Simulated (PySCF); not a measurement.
**One shape, several levels: triplet RbI**

Aim: a comparison of 3 runs (UHF/STO-3G, UHF/3-21G, USCS-MP2/def2-TZVPP) of triplet RbI. The job is set up through a Python script.

The results are computed with PySCF 2.14.0.

4 further runs of the same task are left out: 4 set aside as unsound or not needed. Runs told in other sessions of the task aren't counted.

## 1. The structure to begin with

RbI has 2 atoms, charge 0, and is taken as a triplet. As SMILES of the parent species, `[Rb][I]`. The bond length is the one measured for the parent species. That shape belongs to the parent species and isn't relaxed for this state.

Bond lengths: Rb1–I2 3.177 Å.

## 2. A single-point energy at UHF/STO-3G (run 1)

The input, input.py:

```python
from pyscf import gto, scf

mol = gto.Mole()
mol.atom = '''
Rb     0.000000     0.000000     0.000000
I      0.000000     0.000000     3.176879
'''
mol.basis = 'sto-3g'
mol.verbose = 3
mol.spin = 2
mol.max_memory = 1860
mol.charge = 0
mol.build()

hf = scf.UHF(mol)
hf.conv_tol = 1e-10
hf.kernel()
if not hf.converged:
    hf = hf.newton().run(hf.mo_coeff, hf.mo_occ)

energy = hf.e_tot
print('Final energy', energy)
```

The run is started by

```
$ OMP_NUM_THREADS=1 python input.py
```

Output:

```text
<dir> SyntaxWarning: invalid escape sequence '\W'
  S = {(paw_set(r)[0], bool(re.search(r"spin_orbit\W+true|paw_fr", str((r.get("files") or {}).get("input") or "")) or re.search("(?i)spin.orbit\W+(value\W+)?(true|yes)|value\W+spin-orbit", json.dumps(r.get("inputs"), default=str)))) for r in records}

WARN: HOMO -0.0855113171949639 >= LUMO -0.729447829709533

WARN: HOMO 0.0975305615893599 >= LUMO 0.060857369123805

WARN: HOMO 0.0701183174596763 >= LUMO 0.0555094230605748

WARN: HOMO 0.0701765153225468 >= LUMO 0.0516575899049284

WARN: HOMO 0.0702064519465173 >= LUMO 0.0509769816449422

WARN: HOMO 0.0701843400026779 >= LUMO 0.0509734169299219

WARN: HOMO 0.0701846381546667 >= LUMO 0.0509719376800069

WARN: HOMO 0.0701853566246319 >= LUMO 0.0509713699952783

WARN: HOMO 0.0701853179731341 >= LUMO 0.0509713265374769

converged SCF energy = -9758.25484943382  <S^2> = 2.0012311  2S+1 = 3.0008206
Final energy -9758.254849433817
```

Run time: 0.93 s. Hardware: 1 thread of Arm Neoverse V1, shared host; peak memory 0.12 GiB.

## 3. A single-point energy at UHF/3-21G (run 2)

The input, calc.py:

```python
from pyscf import gto, scf

mol = gto.M(
    atom='''
Rb     0.000000     0.000000     0.000000
I      0.000000     0.000000     6.003431
''',
    basis='3-21g',
    unit='bohr',
    spin=2,
    verbose=4,
    charge=0,
    max_memory=1860,
)

myscf = scf.UHF(mol)
myscf.conv_tol = 1e-10
myscf.kernel()
if not myscf.converged:
    myscf = myscf.newton().run(myscf.mo_coeff, myscf.mo_occ)

etot = myscf.e_tot
print('E = %.10f Eh' % etot)
```

The run is started by

```
$ OMP_NUM_THREADS=1 python calc.py
```

Output:

```text
<dir> SyntaxWarning: invalid escape sequence '\W'
  S = {(paw_set(r)[0], bool(re.search(r"spin_orbit\W+true|paw_fr", str((r.get("files") or {}).get("input") or "")) or re.search("(?i)spin.orbit\W+(value\W+)?(true|yes)|value\W+spin-orbit", json.dumps(r.get("inputs"), default=str)))) for r in records}

PySCF version 2.14.0

[... 36 lines left out ...]
WARN: beta  nocc = 44  HOMO -0.396960038410445 >= LUMO -0.396960038410412
[... 1 line left out ...]
WARN: HOMO -0.0708035624671307 >= LUMO -0.396960038410412
[... 42 lines left out ...]
converged SCF energy = -9811.98347500625  <S^2> = 2.0004011  2S+1 = 3.0002674
E = -9811.9834750063 Eh
```

Wall time 1 s (1 thread of Arm Neoverse V1, shared host); peak memory 0.12 GiB.

## 4. A single-point energy at USCS-MP2/def2-TZVPP (core potential) (run 3)

The input, calc.py:

```python
from pyscf import gto, scf, mp

molecule = gto.Mole()
molecule.atom = '''
Rb     0.000000     0.000000     0.000000
I      0.000000     0.000000     6.003431
'''
molecule.spin = 2
molecule.verbose = 3
molecule.ecp = 'def2-svp'
molecule.unit = 'bohr'
molecule.max_memory = 1860
molecule.basis = 'def2-tzvpp'
molecule.build()

hf = scf.UHF(molecule)
hf.conv_tol = 1e-10
hf.kernel()
if not hf.converged:
    hf = hf.newton().run(hf.mo_coeff, hf.mo_occ)

pt = mp.MP2(hf, frozen=4).run()
e_final = hf.e_tot + 1.2 * pt.e_corr_os + pt.e_corr_ss / 3
print(f'total energy: {e_final:.8f} hartree')
```

The run is started by

```
$ OMP_NUM_THREADS=1 python calc.py
```

Output:

```text
<dir> SyntaxWarning: invalid escape sequence '\W'
  S = {(paw_set(r)[0], bool(re.search(r"spin_orbit\W+true|paw_fr", str((r.get("files") or {}).get("input") or "")) or re.search("(?i)spin.orbit\W+(value\W+)?(true|yes)|value\W+spin-orbit", json.dumps(r.get("inputs"), default=str)))) for r in records}

WARN: HOMO -0.383166045681465 >= LUMO -1.16425994770351

converged SCF energy = -320.434601065326  <S^2> = 2.0102852  2S+1 = 3.006849
E(UMP2) = -321.004387417553  E_corr = -0.569786352227078
E(SCS-UMP2) = -320.943738804858  E_corr = -0.50913773953224
total energy: -320.94373880 hartree
```

Run time: 3.9 s. Hardware: 1 thread of Arm Neoverse V1, shared host; peak memory 0.23 GiB.

## 5. Overview of the runs

| run | level | core potential | frozen core orbitals | energy (Eh) | dipole moment (D) of the reference | ⟨S²⟩ | wall time |
| --- | --- | --- | --- | --- | --- | --- | --- |
| 1 | UHF/STO-3G | – | – | -9758.254849 | 1.63 | 2.001 | 0.93 s |
| 2 | UHF/3-21G | – | – | -9811.983475 | 3.59 | 2.000 | 1 s |
| 3 | USCS-MP2/def2-TZVPP (core potential) | def2-svp | 4 | -320.943739 | 3.94 | 2.010 | 3.9 s |

## 6. Summary of results

| quantity | value |
| --- | --- |
| run 3: total energy | -320.94374 Eh |
| run 3: dipole moment (Hartree–Fock density) | 3.94 D |
| run 3: HOMO energy (Hartree–Fock orbitals) (highest over α and β) | -3.59 eV |
| run 3: LUMO energy (Hartree–Fock orbitals) (lowest over α and β) | -2.42 eV |
| run 3: correlation energy (4 core orbitals frozen) | -509.1 mEh |
| run 3: ⟨S²⟩ of the reference determinant | 2.010 |

Some runs of one species differ in core potentials or relativity; totals across that change don't compare. In run 1 the basis is minimal, so the values are rough. In runs 1, 2 relativity is left out where basis or elements ask for it. All runs together took 5.9 s, the longest 3.9 s.

Huber and Herzberg's tables give the ground state of this molecule as 1Σ+; the runs here treat another spin state.
